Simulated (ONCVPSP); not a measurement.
# An ONCV potential for lutetium, from input to tests

Task: generate the file, and judge it by its errors in other configurations, its logarithmic derivatives, its ghosts and its cutoff.

The numbers are computed with ONCVPSP 4.0.1.1 (patched build) (PBE, scalar-relativistic, spin-unpolarised reference atom).

**1. Starting point**

The settings as typed:

```json
{"element": "lutetium (Lu, Z = 71)", "type": "optimised norm-conserving Vanderbilt (ONCV)", "frozen core": "[Kr] 4d10", "valence charge": "25", "reference configuration": "4f13.5 5s2 5p6 5d1.5 6s2", "partial waves": "5s+6s: rc 1.85 bohr, ncon 4, nbas 9, qcut 6.3 1/bohr, 2 projectors; 5p: rc 1.80 bohr, ncon 4, nbas 8, qcut 9.3 1/bohr, 2 projectors, debl 0.9 Ha; 5d: rc 2.70 bohr, ncon 4, nbas 9, qcut 6.8 1/bohr, 2 projectors, debl 3.1 Ha; 4f: rc 1.10 bohr, ncon 4, nbas 8, qcut 16.9 1/bohr, 2 projectors, debl 2.9 Ha", "local potential": "polynomial inside 0.70 bohr (lpopt 3, dvloc0 6 Ha)", "core correction": "Teter function, fcfact 4, rcfact 1.6"}
```

**2. Generation**

Lu.dat

```
# ATOM AND REFERENCE CONFIGURATION
# atsym  z   nc   nv     iexc    psfile
  Lu 71.00    9    5        4      upf
#
#   n    l    f
    1    0    2.00
    2    0    2.00
    2    1    6.00
    3    0    2.00
    3    1    6.00
    3    2   10.00
    4    0    2.00
    4    1    6.00
    4    2   10.00
    4    3   13.50
    5    0    2.00
    5    1    6.00
    5    2    1.50
    6    0    2.00
#
# PSEUDOPOTENTIAL AND OPTIMIZATION
# lmax
    3
#
#   l,   rc,      ep,       ncon, nbas, qcut
    0    1.85    0.00    4    9    6.30
    1    1.80    0.00    4    8    9.30
    2    2.70    0.00    4    9    6.80
    3    1.10    0.00    4    8   16.90
#
# LOCAL POTENTIAL
# lloc, lpopt,  rc(5),   dvloc0
    4    3    0.70    6.00
#
# VANDERBILT-KLEINMAN-BYLANDER PROJECTORs
# l, nproj, debl
    0    2    3.70
    1    2    0.90
    2    2    3.10
    3    2    2.90
#
# MODEL CORE CHARGE
# icmod, fcfact, rcfact
    3    4.00    1.60
#
# LOG DERIVATIVE ANALYSIS
# epsh1, epsh2, depsh
   -4.00    5.00    0.02
#
# OUTPUT GRID
# rlmax, drl
    6.00    0.01
#
# TEST CONFIGURATIONS
# ncnf
    4
# nvcnf
#   n    l    f
    5
    4    3   14.00
    5    0    2.00
    5    1    6.00
    5    2    1.00
    6    0    2.00
#
    5
    4    3   14.00
    5    0    2.00
    5    1    6.00
    5    2    1.00
    6    0    1.00
#
    5
    4    3   14.00
    5    0    2.00
    5    1    6.00
    5    2    1.00
    6    0    0.00
#
    5
    4    3   14.00
    5    0    2.00
    5    1    5.00
    5    2    1.00
    6    0    2.00
#
```

Command:

```console
$ oncvpsp.x < Lu.dat > Lu.out
```

Output in Lu.out (without the consistency checks and plot data):

```text
ONCVPSP  (Optimized Norm-Conservinng Vanderbilt PSeudopotential)
scalar-relativistic version 4.0.1.1, modified

#   n    l    f        energy (Ha)
    1    0    2.00    -2.3244034E+03
    2    0    2.00    -3.9578750E+02
    2    1    6.00    -3.4817117E+02
    3    0    2.00    -8.9823143E+01
    3    1    6.00    -7.5536857E+01
    3    2   10.00    -5.8397296E+01
    4    0    2.00    -1.8003832E+01
    4    1    6.00    -1.3314005E+01
    4    2   10.00    -7.1991739E+00
    4    3   13.50    -4.8263966E-01
    5    0    2.00    -2.3204911E+00
    5    1    6.00    -1.2236190E+00
    5    2    1.50    -8.3883860E-02
    6    0    2.00    -1.7847115E-01

Reference configufation results
  iterations    36
  all-electron total energy (Ha)   -1.45631716D+04

Begin loop to  construct optimized pseudo wave functions
and semi-local pseudopoentials for all angular momenta

Calculating optimized projector #   1

 for l=   0

    Fraction of norm inside rc  0.947130
    Optimizing pswf for qcut=   6.30 a_B^-1,  ecut=  19.86 Ha
    Residual kinetic energy error=  9.37D-06 Ha

    Energy error per electron        Cutoff
         Ha          eV             Ha
         0.01000     0.27211       10.69
         0.00100     0.02721       14.50
         0.00010     0.00272       17.18
         0.00001     0.00027       20.60

Calculating optimized projector #   2

 for l=   0

    Fraction of norm inside rc  0.054940
    Optimizing pswf for qcut=   6.30 a_B^-1,  ecut=  19.86 Ha
    Residual kinetic energy error=  7.45D-06 Ha

    Energy error per electron        Cutoff
         Ha          eV             Ha
         0.01000     0.27211        7.03
         0.00100     0.02721       13.12
         0.00010     0.00272       16.62
         0.00001     0.00027       19.89

WARNING wellstate: negative energy specified for n= 6 l=  1
WARNING scattering state with energy  0.25000000
WARNING will be used for the first projector

   Wellstate for l =  1  n =  6
     eigenvalue =   0.2500
     asymptotic potential =   0.7500
     half-point radius =  3.8827

Calculating optimized projector #   1

 for l=   1

    Fraction of norm inside rc  0.825112
    Optimizing pswf for qcut=   9.30 a_B^-1,  ecut=  43.25 Ha
    Residual kinetic energy error=  1.63D-08 Ha

    Energy error per electron        Cutoff
         Ha          eV             Ha
         0.01000     0.27211       15.94
         0.00100     0.02721       23.15
         0.00010     0.00272       28.57
         0.00001     0.00027       32.69

Calculating optimized projector #   2

 for l=   1

    Fraction of norm inside rc  0.088030
    Optimizing pswf for qcut=   9.30 a_B^-1,  ecut=  43.25 Ha
    Residual kinetic energy error=  4.42D-09 Ha

    Energy error per electron        Cutoff
         Ha          eV             Ha
         0.01000     0.27211        7.74
         0.00100     0.02721       21.31
         0.00010     0.00272       27.49
         0.00001     0.00027       32.33

   Wellstate for l =  2  n =  8
     eigenvalue =   3.0161
     asymptotic potential =   3.5161
     half-point radius =  4.5841

Calculating optimized projector #   1

 for l=   2

    Fraction of norm inside rc  0.603362
    Optimizing pswf for qcut=   6.79 a_B^-1,  ecut=  23.08 Ha
    Residual kinetic energy error=  1.19D-09 Ha

    Energy error per electron        Cutoff
         Ha          eV             Ha
         0.01000     0.27211        7.99
         0.00100     0.02721       11.14
         0.00010     0.00272       13.87
         0.00001     0.00027       16.28

Calculating optimized projector #   2

 for l=   2

    Fraction of norm inside rc  0.204912
    Optimizing pswf for qcut=   6.79 a_B^-1,  ecut=  23.08 Ha
    Residual kinetic energy error=  3.19D-08 Ha

    Energy error per electron        Cutoff
         Ha          eV             Ha
         0.01000     0.27211       10.78
         0.00100     0.02721       13.38
         0.00010     0.00272       15.52
         0.00001     0.00027       17.33

   Wellstate for l =  3  n =  6
     eigenvalue =   2.4174
     asymptotic potential =   2.9174
     half-point radius =  3.3575

Calculating optimized projector #   1

 for l=   3

    Fraction of norm inside rc  0.867969
    Optimizing pswf for qcut=  16.89 a_B^-1,  ecut= 142.72 Ha
    Residual kinetic energy error=  2.16D-06 Ha

    Energy error per electron        Cutoff
         Ha          eV             Ha
         0.01000     0.27211      102.88
         0.00100     0.02721      116.40
         0.00010     0.00272      127.21
         0.00001     0.00027      135.63

Calculating optimized projector #   2

 for l=   3

    Fraction of norm inside rc  0.043384
    Optimizing pswf for qcut=  16.89 a_B^-1,  ecut= 142.72 Ha
    Residual kinetic energy error=  1.92D-06 Ha

    Energy error per electron        Cutoff
         Ha          eV             Ha
         0.01000     0.27211       93.46
         0.00100     0.02721      111.27
         0.00010     0.00272      124.84
         0.00001     0.00027      135.44

Construct Vanderbilt / Kleinmman-Bylander projectors

B matrix Hermiticity error, ll=   0
   1   2    2.2599E-04

  Orthonormal projector coefficients  2.0810E+01  1.5656E+00

B matrix Hermiticity error, ll=   1
   1   2    1.7759E-04

  Orthonormal projector coefficients  1.6622E+01  1.3290E+00

B matrix Hermiticity error, ll=   2
   1   2    1.3340E-04

  Orthonormal projector coefficients  1.1088E+01  9.0726E-01

B matrix Hermiticity error, ll=   3
   1   2   -6.3179E-04

  Orthonormal projector coefficients -2.0183E+01 -6.5844E+00

Model core correction analysis
  based on d2Exc/dn_idn_j

d2excae - all-electron derivatives

   -2.193956D-02   -1.180922D-02   -8.534624D-03   -2.445582D-03
   -9.428897D-04
   -1.180904D-02   -2.724016D-02   -2.377557D-02   -7.869801D-03
   -1.509321D-03
   -8.534482D-03   -2.377552D-02   -2.436033D-02   -1.165303D-02
   -2.734090D-03
   -2.445524D-03   -7.869700D-03   -1.165298D-02   -1.763092D-02
   -1.652493D-02
   -9.428180D-04   -1.509076D-03   -2.733487D-03   -1.652152D-02
   -2.556579D-02

d2excps - pseudofunction derivatives with no core correction

   -4.047581D-02   -1.886793D-02   -1.091239D-02   -2.612261D-03
   -1.499635D-03
   -1.886799D-02   -2.476667D-02   -2.299202D-02   -7.857303D-03
   -1.412621D-03
   -1.091228D-02   -2.299189D-02   -2.496315D-02   -1.189309D-02
   -2.700163D-03
   -2.612206D-03   -7.857190D-03   -1.189305D-02   -1.773341D-02
   -1.653869D-02
   -1.499580D-03   -1.412392D-03   -2.699558D-03   -1.653529D-02
   -2.555918D-02

rms 2nd derivative error    4.303892E-03

rmatch, rhocmatch    0.6378   67.3959

Teter function model core charge with specified parameters

d2excps - pseudofunction derivatives with core correction

   -2.369829D-02   -1.253307D-02   -8.342152D-03   -2.331589D-03
   -9.834251D-04
   -1.253300D-02   -2.021935D-02   -2.004500D-02   -7.454101D-03
   -1.109855D-03
   -8.342040D-03   -2.004487D-02   -2.290501D-02   -1.158999D-02
   -2.520107D-03
   -2.331531D-03   -7.453956D-03   -1.158989D-02   -1.768007D-02
   -1.651369D-02
   -9.833531D-04   -1.109598D-03   -2.519502D-03   -1.651029D-02
   -2.553485D-02

rms 2nd derivative error    1.835833E-03

Pseudoatom total energy -267.251093

Diagnostic tests using Vanderbilt-Kleinman-Bylander pseudopotentials
  1 or more projectors used as specified by nproj input data

   l    rcore       rmatch      e in        delta e   norm test  slope test

   0   1.8607902   1.9172879  -2.3204911   0.0000027   1.0001942   1.0001867
   0   1.8607902   1.9172879  -0.1784712   0.0000026   1.0000332   1.0000268

   1   1.8059575   1.8607902  -1.2236190  -0.0000046   1.0001172   1.0001264
   1   1.8059575   1.8607902   0.2500000   0.0000033   1.0003352   1.0003352

   2   2.7125029   2.7948603  -0.0838839   0.0000001   1.0000195   1.0000216
   2   2.7125029   2.7948603   3.0161161   0.0000048   1.0001325   1.0001325

   3   1.1057911   1.1393653  -0.4826397  -0.0000037   1.0004028   1.0003981
   3   1.1057911   1.1393653   2.4173603   0.0001376   1.0006131   1.0006131

 Testing for bound ghosts
   n   l    E NL Schr. Eq   E Basis Diag.   E Cutoff

       0                       -7.138206    101.32  WARNING - GHOST(-)
   1   0       -2.320488       -2.320476    101.32
   2   0       -0.178469       -0.132111    101.32

   2   1       -1.223624       -1.223583     93.02

   3   2       -0.083884       -0.082016     60.19

   4   3       -0.482643       -0.481088    318.29

 Testing for highly-localized positive-energy ghosts
       l    <radius>/rc     E Basis Diag.   E Cutoff

       1        0.249296        3.145214     93.02  WARNING - GHOST(+)

Test configuration 0

   n   l     f        eae           eps        diff
   1   0  2.0000-2324.40335137
   2   0  2.0000 -395.78750076
   2   1  6.0000 -348.17117280
   3   0  2.0000  -89.82314256
   3   1  6.0000  -75.53685690
   3   2 10.0000  -58.39729630
   4   0  2.0000  -18.00383170
   4   1  6.0000  -13.31400502
   4   2 10.0000   -7.19917387
   4   3 13.5000   -0.48263966   -0.48264340   -3.74D-06
   5   0  2.0000   -2.32049115   -2.32048849    2.65D-06
   5   1  6.0000   -1.22361901   -1.22362359   -4.58D-06
   5   2  1.5000   -0.08388386   -0.08388374    1.17D-07
   6   0  2.0000   -0.17847115   -0.17846853    2.62D-06

    Total energies and differences
      AE_ref= -1.45631716D+04  AE_tst= -1.45631716D+04  dif=  0.00D+00
      PS_ref= -2.67251093D+02  PS_tst= -2.67251093D+02  dif= -1.21D-11
      PSP excitation error=  1.21D-11

Test configuration 1

   n   l     f        eae           eps        diff
   1   0  2.0000-2324.26820613
   2   0  2.0000 -395.64221708
   2   1  6.0000 -348.02734846
   3   0  2.0000  -89.66179606
   3   1  6.0000  -75.37577554
   3   2 10.0000  -58.23778677
   4   0  2.0000  -17.84942303
   4   1  6.0000  -13.16281919
   4   2 10.0000   -7.05274527
   4   3 14.0000   -0.35366993   -0.35392622   -2.56D-04
   5   0  2.0000   -2.24388440   -2.23708283    6.80D-03
   5   1  6.0000   -1.16354316   -1.16352210    2.11D-05
   5   2  1.0000   -0.06429442   -0.06494736   -6.53D-04
   6   0  2.0000   -0.17122821   -0.17079017    4.38D-04

    Total energies and differences
      AE_ref= -1.45631716D+04  AE_tst= -1.45633443D+04  dif= -1.73D-01
      PS_ref= -2.67251093D+02  PS_tst= -2.67422778D+02  dif= -1.72D-01
      PSP excitation error= -1.01D-03

Test configuration 2

   n   l     f        eae           eps        diff
   1   0  2.0000-2324.51635311
   2   0  2.0000 -395.88900639
   2   1  6.0000 -348.27421229
   3   0  2.0000  -89.90819034
   3   1  6.0000  -75.62217856
   3   2 10.0000  -58.48417305
   4   0  2.0000  -18.09594391
   4   1  6.0000  -13.40936529
   4   2 10.0000   -7.29926503
   4   3 14.0000   -0.60010037   -0.60116286   -1.06D-03
   5   0  2.0000   -2.49061525   -2.48391843    6.70D-03
   5   1  6.0000   -1.41031480   -1.41010395    2.11D-04
   5   2  1.0000   -0.28920603   -0.28987053   -6.65D-04
   6   0  1.0000   -0.37522948   -0.37466567    5.64D-04

    Total energies and differences
      AE_ref= -1.45631716D+04  AE_tst= -1.45630736D+04  dif=  9.80D-02
      PS_ref= -2.67251093D+02  PS_tst= -2.67152491D+02  dif=  9.86D-02
      PSP excitation error= -5.86D-04

Test configuration 3

   n   l     f        eae           eps        diff
   1   0  2.0000-2324.81237825
   2   0  2.0000 -396.18303970
   2   1  6.0000 -348.56837581
   3   0  2.0000  -90.20111884
   3   1  6.0000  -75.91512588
   3   2 10.0000  -58.77716856
   4   0  2.0000  -18.38923957
   4   1  6.0000  -13.70277486
   4   2 10.0000   -7.59274822
   4   3 14.0000   -0.89339711   -0.89555878   -2.16D-03
   5   0  2.0000   -2.78461510   -2.77784662    6.77D-03
   5   1  6.0000   -1.70270275   -1.70216137    5.41D-04
   5   2  1.0000   -0.55354634   -0.55407862   -5.32D-04

    Total energies and differences
      AE_ref= -1.45631716D+04  AE_tst= -1.45625856D+04  dif=  5.86D-01
      PS_ref= -2.67251093D+02  PS_tst= -2.66664998D+02  dif=  5.86D-01
      PSP excitation error= -8.46D-05

Test configuration 4

   n   l     f        eae           eps        diff
   1   0  2.0000-2324.73790108
   2   0  2.0000 -396.09747321
   2   1  6.0000 -348.48428128
   3   0  2.0000  -90.10481762
   3   1  6.0000  -75.81906235
   3   2 10.0000  -58.68175450
   4   0  2.0000  -18.29633073
   4   1  6.0000  -13.61119314
   4   2 10.0000   -7.50246349
   4   3 14.0000   -0.79894591   -0.79951902   -5.73D-04
   5   0  2.0000   -2.67842239   -2.67198092    6.44D-03
   5   1  5.0000   -1.57777544   -1.57922241   -1.45D-03
   5   2  1.0000   -0.38754754   -0.38906249   -1.51D-03
   6   0  2.0000   -0.42872698   -0.42805779    6.69D-04

    Total energies and differences
      AE_ref= -1.45631716D+04  AE_tst= -1.45619830D+04  dif=  1.19D+00
      PS_ref= -2.67251093D+02  PS_tst= -2.66059322D+02  dif=  1.19D+00
      PSP excitation error= -3.17D-03
```

It took 8.9 s on 1 thread of Neoverse-N1, shared host.

The projector energies used in the p channel were -1.224, 0.250 Ha; the program set a typed value aside.

Partial waves on a coarse radial grid (AE all-electron, PS pseudo):

| r (bohr) | 5s AE | 5s PS |
| --- | --- | --- |
| 0.135 | 0.3470 | 0.1474 |
| 0.270 | -0.2092 | 0.3023 |
| 0.405 | -0.5708 | 0.4662 |
| 0.540 | -0.1171 | 0.6311 |
| 0.675 | 0.4725 | 0.7823 |
| 0.810 | 0.8787 | 0.9016 |
| 0.945 | 1.0667 | 0.9732 |
| 1.080 | 1.0928 | 0.9882 |
| 1.215 | 1.0216 | 0.9485 |
| 1.350 | 0.9024 | 0.8653 |
| 1.485 | 0.7676 | 0.7545 |
| 1.620 | 0.6358 | 0.6332 |
| 1.755 | 0.5166 | 0.5164 |
| 1.890 | 0.4137 | 0.4136 |
| 2.025 | 0.3277 | 0.3277 |
| 2.160 | 0.2574 | 0.2574 |
| 2.295 | 0.2008 | 0.2008 |
| 2.430 | 0.1559 | 0.1559 |
| 2.565 | 0.1205 | 0.1205 |
| 2.700 | 0.0928 | 0.0928 |
| 2.835 | 0.0713 | 0.0713 |
| 2.970 | 0.0546 | 0.0546 |
| 3.105 | 0.0418 | 0.0418 |
| 3.240 | 0.0319 | 0.0319 |
| 3.375 | 0.0243 | 0.0243 |
| 3.510 | 0.0185 | 0.0185 |

Densities times 4π (e/bohr³); a dash where the program caps the true core:

| r (bohr) | pseudo valence | true core | model core |
| --- | --- | --- | --- |
| 0.135 | 3.367 | – | 255 |
| 0.405 | 80.27 | 274.1 | 162.6 |
| 0.675 | 55.8 | 49.79 | 63.23 |
| 0.945 | 16.07 | 4.567 | 13.35 |
| 1.215 | 7.747 | 0.3954 | 1.101 |
| 1.485 | 3.594 | 0.03568 | 0.003667 |
| 1.755 | 1.593 | 0.003379 | 0.004948 |
| 2.025 | 0.7491 | 0.0003332 | 9.447e-06 |
| 2.295 | 0.4004 | 3.388e-05 | 0.0002215 |
| 2.565 | 0.2459 | 3.539e-06 | 5.873e-07 |
| 2.835 | 0.1673 | 3.617e-07 | 2.126e-05 |
| 3.105 | 0.1204 | 0 | 0 |
| 3.375 | 0.08861 | 0 | 0 |

**3. Transferability, from the output's test configurations**

The tests as a table, with energies relative to 4f13.5 5s2 5p6 5d1.5 6s2.

| valence configuration | charge | ΔE all-electron (eV) | error AE − PS (meV) |
| --- | --- | --- | --- |
| 4f14 5s2 5p6 5d1 6s2 | 0 | -4.699 | -27 |
| 4f14 5s2 5p6 5d1 6s1 | +1 | 2.667 | -16 |
| 4f14 5s2 5p6 5d1 6s0 | +2 | 15.946 | -2.3 |
| 4f14 5s2 5p5 5d1 6s2 | +1 | 32.343 | -86 |

**4. Scattering by logarithmic derivatives**

Taken from the files of the generation run. The phase is arctan(r·R′/R) of the radial function R, unwrapped, with energies in Ha. A pole is an energy at which the radial function vanishes at the test radius. The pseudo phase is shifted by a multiple of π to meet the all-electron one at the reference energy. Levels narrower than the energy grid can be missing from the poles. The last column is the largest difference on the grid between −0.5 and +0.5 Ha.

| channel | radius (bohr) | reference (Ha) | poles AE | poles PS | window around the reference with phases within 0.05 rad (Ha) | largest difference near zero (rad) |
| --- | --- | --- | --- | --- | --- | --- |
| s | 1.88 | -0.18 | -1.97 | -1.97 | the whole range | 0.000 |
| p | 1.83 | -1.22 | -0.41 | -0.41, 3.14 | below 2.5 | 0.000 |
| d | 2.75 | -0.08 | 0.29, 3.27 | 0.29, 3.27 | the whole range | 0.000 |
| f | 1.12 | -0.48 | 0.36 | 0.36 | the whole range | 0.000 |

Phases (rad) along the scan:

| E (Ha) | s AE | s PS | p AE | p PS |
| --- | --- | --- | --- | --- |
| -3.98 | 1.221 | 1.221 | 1.255 | 1.255 |
| -3.50 | 1.115 | 1.115 | 1.202 | 1.202 |
| -3.02 | 0.770 | 0.770 | 1.115 | 1.115 |
| -2.54 | -0.930 | -0.929 | 0.934 | 0.934 |
| -2.06 | -1.529 | -1.529 | 0.404 | 0.404 |
| -1.58 | -1.688 | -1.688 | -0.794 | -0.794 |
| -1.10 | -1.788 | -1.788 | -1.328 | -1.328 |
| -0.62 | -1.888 | -1.888 | -1.519 | -1.519 |
| -0.14 | -2.027 | -2.027 | -1.626 | -1.626 |
| 0.34 | -2.279 | -2.279 | -1.709 | -1.709 |
| 0.82 | -2.835 | -2.836 | -1.794 | -1.794 |
| 1.30 | -3.671 | -3.674 | -1.903 | -1.903 |
| 1.78 | -4.153 | -4.155 | -2.082 | -2.085 |
| 2.26 | -4.368 | -4.371 | -2.465 | -2.484 |
| 2.74 | -4.483 | -4.485 | -3.287 | -3.402 |
| 3.22 | -4.554 | -4.557 | -3.989 | -6.319 |
| 3.70 | -4.604 | -4.607 | -4.289 | -7.382 |
| 4.18 | -4.641 | -4.646 | -4.432 | -7.554 |
| 4.66 | -4.672 | -4.678 | -4.515 | -7.645 |

**5. Plane-wave cutoff and ghosts**

Read off the output, the cutoffs (Ha) at which the residual kinetic energy of the hardest occupied pseudo-wave falls to 1 and 0.1 mHa per electron: 116 Ha and 127 Ha.

The program's own ghost test: GHOST(-) flagged for s at -194.2 eV; GHOST(+) flagged for p at 85.6 eV.

Cutoff (Ha) at which the first wave of each channel reaches a given error (Ha per electron):

| error | s | p | d | f |
| --- | --- | --- | --- | --- |
| 1.0e-02 | 10.7 | 15.9 | 8.0 | 102.9 |
| 3.2e-03 | 12.8 | 19.9 | 9.6 | 110.1 |
| 1.0e-03 | 14.5 | 23.1 | 11.1 | 116.4 |
| 3.2e-04 | 16.0 | 25.9 | 12.6 | 122.0 |
| 1.0e-04 | 17.2 | 28.6 | 13.9 | 127.2 |
| 3.2e-05 | 18.6 | 30.7 | 15.2 | 131.7 |
| 1.0e-05 | 20.6 | 32.7 | 16.3 | 135.6 |

**6. Outcome**

| quantity | value |
| --- | --- |
| cutoffs for 1 and 0.1 mHa per electron, occupied waves | 116 Ha and 127 Ha |
| bound ghosts | s at -194.24 eV |
| GHOST(+) flags | p at 86 eV |
| largest test error (AE − PS) | -86 meV, for 4f14 5s2 5p5 5d1 6s2 |
| largest phase difference near zero energy, channels read | 0.000 rad |
| rms error of d²Exc/dn², without and with the model core | 4.30 and 1.84 mHa |
| projector energies reset by the program | p: -1.224, 0.250 Ha |

A bound ghost (s) makes it unfit for use: electrons can fall into a state that the atom doesn't have. The worst unpolarised test, 4f14 5s2 5p5 5d1 6s2, is off by 86 meV on 32.3 eV; by total energies transferability rates as fair. It counts as very hard, with 116 Ha needed at the looser tolerance. At the looser tolerance the 4f wave is the slowest; 5p needs 23 Ha. Near zero energy the phases of the channels with partial waves agree within 0.001 rad. The program also flags highly localised states, GHOST(+) (p). All of this concerns the isolated atom, not yet a solid.
